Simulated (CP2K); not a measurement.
# BLYP-D3(0)/TZVP-GTH (core potential, ngrids 4) run of SiHCl3 (trichlorosilane), part 2 of 2

CP2K 2026.2. Earlier steps stand in the parts before.

## Step 3: The distorted shape at the same level

File calc.inp:

```
&GLOBAL
    PROJECT calc
    RUN_TYPE ENERGY_FORCE
    PRINT_LEVEL MEDIUM
&END GLOBAL
&FORCE_EVAL
    METHOD Quickstep
    &DFT
        BASIS_SET_FILE_NAME GTH_BASIS_SETS
        POTENTIAL_FILE_NAME GTH_POTENTIALS
        &QS
            METHOD GAPW_XC
            EPS_DEFAULT 1.0E-10
        &END QS
        &MGRID
            CUTOFF 280
            REL_CUTOFF 40
            NGRIDS 4
        &END MGRID
        &POISSON
            PERIODIC NONE
            POISSON_SOLVER WAVELET
        &END POISSON
        &SCF
            SCF_GUESS ATOMIC
            EPS_SCF 1.0E-07
            MAX_SCF 100
            ADDED_MOS 5
            &DIAGONALIZATION
                ALGORITHM STANDARD
            &END DIAGONALIZATION
            &MIXING
                METHOD BROYDEN_MIXING
                ALPHA 0.3
                NBUFFER 8
            &END MIXING
        &END SCF
        &XC
            &XC_FUNCTIONAL
                &GGA_X_B88
                &END GGA_X_B88
                &GGA_C_LYP
                &END GGA_C_LYP
            &END XC_FUNCTIONAL
            &VDW_POTENTIAL
                POTENTIAL_TYPE PAIR_POTENTIAL
                &PAIR_POTENTIAL
                    TYPE DFTD3
                    PARAMETER_FILE_NAME dftd3.dat
                    REFERENCE_FUNCTIONAL BLYP
                    R_CUTOFF 15
                &END PAIR_POTENTIAL
            &END VDW_POTENTIAL
        &END XC
        &LOCALIZE
            METHOD CRAZY
            OPERATOR BERRY
            EPS_LOCALIZATION 1.0E-5
            &PRINT
                &WANNIER_CENTERS
                    IONS+CENTERS T
                    FILENAME =centres.xyz
                &END WANNIER_CENTERS
                &WANNIER_SPREADS
                    FILENAME =spreads.txt
                &END WANNIER_SPREADS
            &END PRINT
        &END LOCALIZE
        &PRINT
            &MOMENTS
                PERIODIC F
                REFERENCE COM
                MAX_MOMENT 2
            &END MOMENTS
            &MO ON
                ENERGIES T
                OCCUPATION_NUMBERS T
                NDIGITS 6
                &EACH
                    QS_SCF 0
                &END EACH
                ADD_LAST NUMERIC
            &END MO
            &HIRSHFELD OFF
            &END HIRSHFELD
            &EEQ_CHARGES ON
            &END EEQ_CHARGES
            &KINETIC_ENERGY ON
            &END KINETIC_ENERGY
        &END PRINT
    &END DFT
    &SUBSYS
        &CELL
            ABC 10 10 10
            PERIODIC NONE
        &END CELL
        &COORD
            Cl     1.644793    -0.549513     0.924052
            Si    -0.092889    -0.034793     0.149568
            Cl     0.111540     1.949440    -0.502420
            Cl    -0.599687    -1.054520    -1.475784
            H     -1.161336    -0.259539     1.084259
        &END COORD
        &TOPOLOGY
            &CENTER_COORDINATES
            &END CENTER_COORDINATES
        &END TOPOLOGY
        &KIND Cl
            BASIS_SET TZVP-GTH-q7
            POTENTIAL GTH-BLYP-q7
        &END KIND
        &KIND Si
            BASIS_SET TZVP-GTH-q4
            POTENTIAL GTH-BLYP-q4
        &END KIND
        &KIND H
            BASIS_SET TZVP-GTH-q1
            POTENTIAL GTH-BLYP-q1
        &END KIND
    &END SUBSYS
    &PRINT
        &FORCES ON
        &END FORCES
    &END PRINT
&END FORCE_EVAL
```

The run is started by

```sh
$ OMP_NUM_THREADS=1 cp2k.psmp -i calc.inp -o calc.out
```

Standard output:

```text
CP2K| version string:                                       CP2K version 2026.2
 CP2K| Input file name                                                  calc.inp

 GLOBAL| Basis set file name                                      GTH_BASIS_SETS
 GLOBAL| Potential file name                                      GTH_POTENTIALS
 GLOBAL| Coordinate file name                                      __STD_INPUT__
 GLOBAL| Method name                                                        CP2K
 GLOBAL| Project name                                                       calc
 GLOBAL| Run type                                                   ENERGY_FORCE
 GLOBAL| FFT library                                                       FFTW3
 GLOBAL| Diagonalization library                                       ScaLAPACK
 GLOBAL| Global print level                                               MEDIUM
 GLOBAL| Total number of message passing processes                             1
 GLOBAL| Number of threads for this process                                    1
 GLOBAL| CPU model name                                                  UNKNOWN

 CELL| Volume [angstrom^3]:                                          1000.000000
 CELL| Vector a [angstrom]:      10.000     0.000     0.000   |a| =    10.000000
 CELL| Vector b [angstrom]:       0.000    10.000     0.000   |b| =    10.000000
 CELL| Vector c [angstrom]:       0.000     0.000    10.000   |c| =    10.000000
 CELL| Angle (b,c), alpha [degree]:                                    90.000000
 CELL| Angle (a,c), beta  [degree]:                                    90.000000
 CELL| Angle (a,b), gamma [degree]:                                    90.000000
 CELL| Numerically orthorhombic:                                             YES
 CELL| Periodicity                                                          NONE

 GENERATE|  Preliminary Number of Bonds generated:                             0
 GENERATE|  Achieved consistency in connectivity generation.

 DFT| Spin restricted Kohn-Sham (RKS) calculation                            RKS
 DFT| Multiplicity                                                             1
 DFT| Number of spin states                                                    1
 DFT| Charge                                                                   0
 DFT| Self-interaction correction (SIC)                                       NO
 DFT| Cutoffs: density                                              1.000000E-10
 DFT|          gradient                                             1.000000E-10
 DFT|          tau                                                  1.000000E-10
 DFT|          cutoff_smoothing_range                               0.000000E+00
 DFT| XC density smoothing                                                  NONE
 DFT| XC derivatives                                                          PW

 FUNCTIONAL| GGA_X_B88:
 FUNCTIONAL| {scale=1.000, spin-unpolarized}
 FUNCTIONAL| GGA_C_LYP:
 FUNCTIONAL| {scale=1.000, spin-unpolarized}

 vdW POTENTIAL|                                                   Pair Potential
 vdW POTENTIAL|          DFT-D3 (Version 3.1)
 vdW POTENTIAL|          Potential Form: S. Grimme et al, JCP 132: 154104 (2010)
 vdW POTENTIAL|          Zero Damping
 vdW POTENTIAL|          Cutoff Radius [Bohr]:                             28.35
 vdW POTENTIAL|          s6 Scaling Factor:                               1.0000
 vdW POTENTIAL|          sr6 Scaling Factor:                              1.0940
 vdW POTENTIAL|          s8 Scaling Factor:                               1.6820
 vdW POTENTIAL|          Cutoff for CN calculation:                   0.1000E-05

 QS| Method:                                                             GAPW_XC
 QS| Density plane wave grid type                        NON-SPHERICAL FULLSPACE
 QS| Number of grid levels:                                                    4
 QS| Density cutoff [a.u.]:                                                140.0
 QS| Multi grid cutoff [a.u.]: 1) grid level                               140.0
 QS|                           2) grid level                                46.7
 QS|                           3) grid level                                15.6
 QS|                           4) grid level                                 5.2
 QS| Grid level progression factor:                                          3.0
 QS| Relative density cutoff [a.u.]:                                        20.0
 QS| Interaction thresholds: eps_pgf_orb:                                1.0E-05
 QS|                         eps_filter_matrix:                          0.0E+00
 QS|                         eps_core_charge:                            1.0E-12
 QS|                         eps_rho_gspace:                             1.0E-10
 QS|                         eps_rho_rspace:                             1.0E-10
 QS|                         eps_gvg_rspace:                             1.0E-05
 QS|                         eps_ppl:                                    1.0E-02
 QS|                         eps_ppnl:                                   1.0E-07
 QS| GAPW_XC|      One center basis from orbital basis primitives
 QS| GAPW_XC|                eps_fit:                                    1.0E-04
 QS| GAPW_XC|                eps_iso:                                    1.0E-12
 QS| GAPW_XC|                eps_svd:                                    1.0E-08
 QS| GAPW_XC|atom-r-grid: quadrature:                 GC_LOG
 QS| GAPW_XC|   atom-s-grid:  max l :                                          4

 ATOMIC KIND INFORMATION

[... 151 lines left out ...]
  Step     Update method      Time    Convergence         Total energy    Change
[... 42 lines left out ...]
  *** SCF run converged in    40 steps ***
[... 8 lines left out ...]
  Core Hamiltonian energy:                                     26.21238331104922
  Hartree energy:                                              47.40387033545347
  Exchange-correlation energy:                                -10.20529214191873
  Dispersion energy:                                           -0.00507561513627
[... 3 lines left out ...]
  Total energy:                                               -49.41344962394209
[... 6 lines left out ...]
 MO|      3              -0.756434             -20.583613               2.000000
[... 14 lines of this table left out ...]
 MO|     18               0.034196               0.930531               0.000000
 MO| Sum:                                                              26.000000
 MO| E(Fermi):           -0.280791 a.u.         -7.640718 eV
 MO| Band gap:            0.239157 a.u.          6.507783 eV

 !-----------------------------------------------------------------------------!
                     Mulliken Population Analysis

 #  Atom  Element  Kind  Atomic population                           Net charge
       1     Cl       1          7.026666                             -0.026666
       2     Si       2          3.837216                              0.162784
       3     Cl       1          7.117337                             -0.117337
       4     Cl       1          7.045554                             -0.045554
       5     H        3          0.973227                              0.026773
 # Total charge                             26.000000                 -0.000000

 !-----------------------------------------------------------------------------!
 EEQ| Molecular solver time[s]                                             0.000

 EEQ Charges (Parametrization 2019 (Molecules))

 #     Atom  Element     Kind            Atomic Charge
          1      Cl         1                  -0.0992
          2      Si         2                   0.1967
          3      Cl         1                  -0.0920
          4      Cl         1                  -0.0993
          5      H          3                   0.0938
  Electronic kinetic energy:                                  19.33260557177804

 ELECTRIC/MAGNETIC MOMENTS
  Reference Point [Bohr]              9.51119439      8.75661394      9.37102309
  Charges
    Electronic=    -26.00000000    Core=    26.00000000    Total=     0.00000000
  Dipoles are based on the traditional operator.
  Dipole moment [Debye]
    X= -0.4220328E+00 Y= -0.7201818E+00 Z=  0.8407804E+00  Total=      1.1847722
  Quadrupole moment [Debye*Angstrom]
                XX= -0.47067614E+02         XY=  0.19286863E+00         XZ= -0.79992395E+00
                YY= -0.49263233E+02         YZ= -0.16283557E+00         ZZ= -0.47181486E+02

 LOCALIZE| The spread relative to a set of orbitals is computed
 LOCALIZE| Orbitals to be localized: All orbitals
 LOCALIZE| If fractional occupation, fully occupied MOs are those
           within occupation tolerance of       0.00000001
 LOCALIZE| Spread defined by the Berry phase operator
 LOCALIZE| Optimal unitary transformation generated by Crazy angle algorithm
 LOCALIZE| maximum angle:       0.20000000
 LOCALIZE| scaling:       1.00000000
 LOCALIZE| use diag:F

 LOCALIZATION| Spin    1 The first     13 occupied orbitals are localized,
               with energies from    -0.811284 to    -0.280791 [a.u.].

 LOCALIZATION| Computing localization properties for OCCUPIED ORBITALS. Spin:  1
    Spread Functional     sum_in -w_i ln(|z_in|^2)    sum_in w_i(1-|z_in|^2)
                          sum_in w_i(1-|z_in|^2)/n
    Initial Spread (Berry) :               167.5013931454      129.2005307427
                                             9.9385023648
 CRAZY|   Iter            value        gradient   Max. eval       limit
 CRAZY|      1 2120.73669887005      0.1251E+04  0.1164E+01  0.2000E+00
 CRAZY|      2 1720.15230739694      0.4878E+03  0.1018E+01  0.2000E+00
 CRAZY|      3 1629.91103455363      0.1028E+03  0.7326E+00  0.2000E+00
[... 414 lines of this table left out ...]
 CRAZY|    418 1609.97730175152      0.9761E-05  0.1565E-06  0.2000E+00
    Localization  for spin   1 converged in    418 iterations
    Spread Functional     sum_in -w_i ln(|z_in|^2)    sum_in w_i(1-|z_in|^2)
                          sum_in w_i(1-|z_in|^2)/n
    Total Spread (Berry) :                  43.4276004049       40.7812014627
                                             3.1370154971

 ENERGY| Total FORCE_EVAL ( QS ) energy [hartree]            -49.413449719525630

 FORCES| Atomic forces [hartree/bohr]
 FORCES|   Atom     x               y               z               |f|
 FORCES|      1  4.12220428E-02 -1.60997217E-02  1.97814593E-02   4.84743642E-02
 FORCES|      2 -1.92046564E-02  3.46065923E-02 -1.03596549E-03   3.95917704E-02
 FORCES|      3 -3.44597436E-03  4.89820616E-03  4.27190789E-03   7.35638225E-03
 FORCES|      4 -8.92017320E-03 -2.70164665E-02 -3.58718406E-02   4.57847999E-02
 FORCES|      5 -9.62738634E-03  3.58408412E-03  1.27668891E-02   1.63867533E-02
 FORCES| Sum     2.38524744E-05 -2.73056188E-05 -8.75497814E-05
 FORCES| Total atomic force                                       9.47602321E-05

 MEMORY| Estimated peak process memory [MiB]                                1002

 -------------------------------------------------------------------------------
 ----                             MULTIGRID INFO                            ----
 -------------------------------------------------------------------------------
 count for grid        1:          10534          cutoff [a.u.]          140.00
 count for grid        2:           8108          cutoff [a.u.]           46.67
 count for grid        3:           5092          cutoff [a.u.]           15.56
 count for grid        4:           1878          cutoff [a.u.]            5.19
 total gridlevel count  :          25612

 -------------------------------------------------------------------------------
 -                                                                             -
 -                                T I M I N G                                  -
 -                                                                             -
 -------------------------------------------------------------------------------
 SUBROUTINE                       CALLS  ASD         SELF TIME        TOTAL TIME
                                MAXIMUM       AVERAGE  MAXIMUM  AVERAGE  MAXIMUM
 CP2K                                 1  1.0    0.053    0.053   50.976   50.976
 qs_forces                            1  2.0    0.000    0.000   50.520   50.520
 qs_energies                          1  3.0    0.000    0.000   49.614   49.614
 scf_env_do_scf                       1  4.0    0.000    0.000   48.984   48.984
 scf_env_do_scf_inner_loop           40  5.0    0.004    0.004   48.984   48.984
 rebuild_ks_matrix                   41  6.9    0.000    0.000   37.301   37.301
 qs_ks_build_kohn_sham_matrix        41  7.9    0.005    0.005   37.301   37.301
 qs_ks_update_qs_env                 40  6.0    0.000    0.000   36.400   36.400
 fft_wrap_pw1pw2                   1188 10.7    0.020    0.020   24.391   24.391
 fft_wrap_pw1pw2_140                696 11.9    0.144    0.144   23.461   23.461
 qs_vxc_create                       41  8.9    0.001    0.001   20.661   20.661
 xc_vxc_pw_create                    41  9.9    0.243    0.243   20.661   20.661
 fft3d_s                           1189 12.7   14.880   14.880   14.891   14.891
 xc_rho_set_and_dset_create          41 10.9    0.168    0.168   13.615   13.615
 xc_functional_eval                 246 11.3    0.001    0.001    9.694    9.694
 -------------------------------------------------------------------------------

 -------------------------------------------------------------------------------
```

It also wrote spreads.txt:

```text
13
1_0
     1      3.36803721      3.16440922
     2      3.32774847      3.12506932
     3      3.44626574      3.23565082
     4      3.37303933      3.15725381
     5      3.43632478      3.22183463
     6      3.08168750      2.90881701
     7      3.46369475      3.24194840
     8      3.41039598      3.20214100
     9      3.21012804      3.02743045
    10      3.08838787      2.91640098
    11      3.46048585      3.24165630
    12      3.32608440      3.12428970
    13      3.43532048      3.21429982
 Total    43.4276004049   40.7812014627
```

It took 51 s on 1 thread of Arm Neoverse V1, shared host; peak memory 1 GiB.

Atomic charges (e):

| atom | Mulliken |
| --- | --- |
| Cl1 | -0.027 |
| Si2 | +0.163 |
| Cl3 | -0.117 |
| Cl4 | -0.046 |
| H5 | +0.027 |

## Step 4: Results

This closing draws on all 2 parts.

At BLYP-D3(0)/TZVP-GTH (core potential, ngrids 4):

```
                                 quantity          value
                first shape: total energy   -49.42138 Eh
               first shape: dipole moment         0.85 D
                 first shape: HOMO energy       -7.80 eV
                 first shape: LUMO energy       -1.24 eV
               first shape: HOMO–LUMO gap        6.56 eV
           first shape: dispersion energy  -13.88 kJ/mol
    first shape: largest force on an atom     1.184 eV/Å
            distorted shape: total energy   -49.41345 Eh
           distorted shape: dipole moment         1.18 D
             distorted shape: HOMO energy       -7.64 eV
             distorted shape: LUMO energy       -1.13 eV
           distorted shape: HOMO–LUMO gap        6.51 eV
       distorted shape: dispersion energy  -13.33 kJ/mol
distorted shape: largest force on an atom     2.493 eV/Å
   energy change with the atoms displaced       0.216 eV
```

What this shows: With the atoms displaced the energy rises by 0.22 eV (20.8 kJ/mol). The first shape isn't relaxed at this level, so the change isn't measured from a minimum. The largest force (first shape) is 1.18 eV/Å: the shape isn't a stationary point for this species at this level.
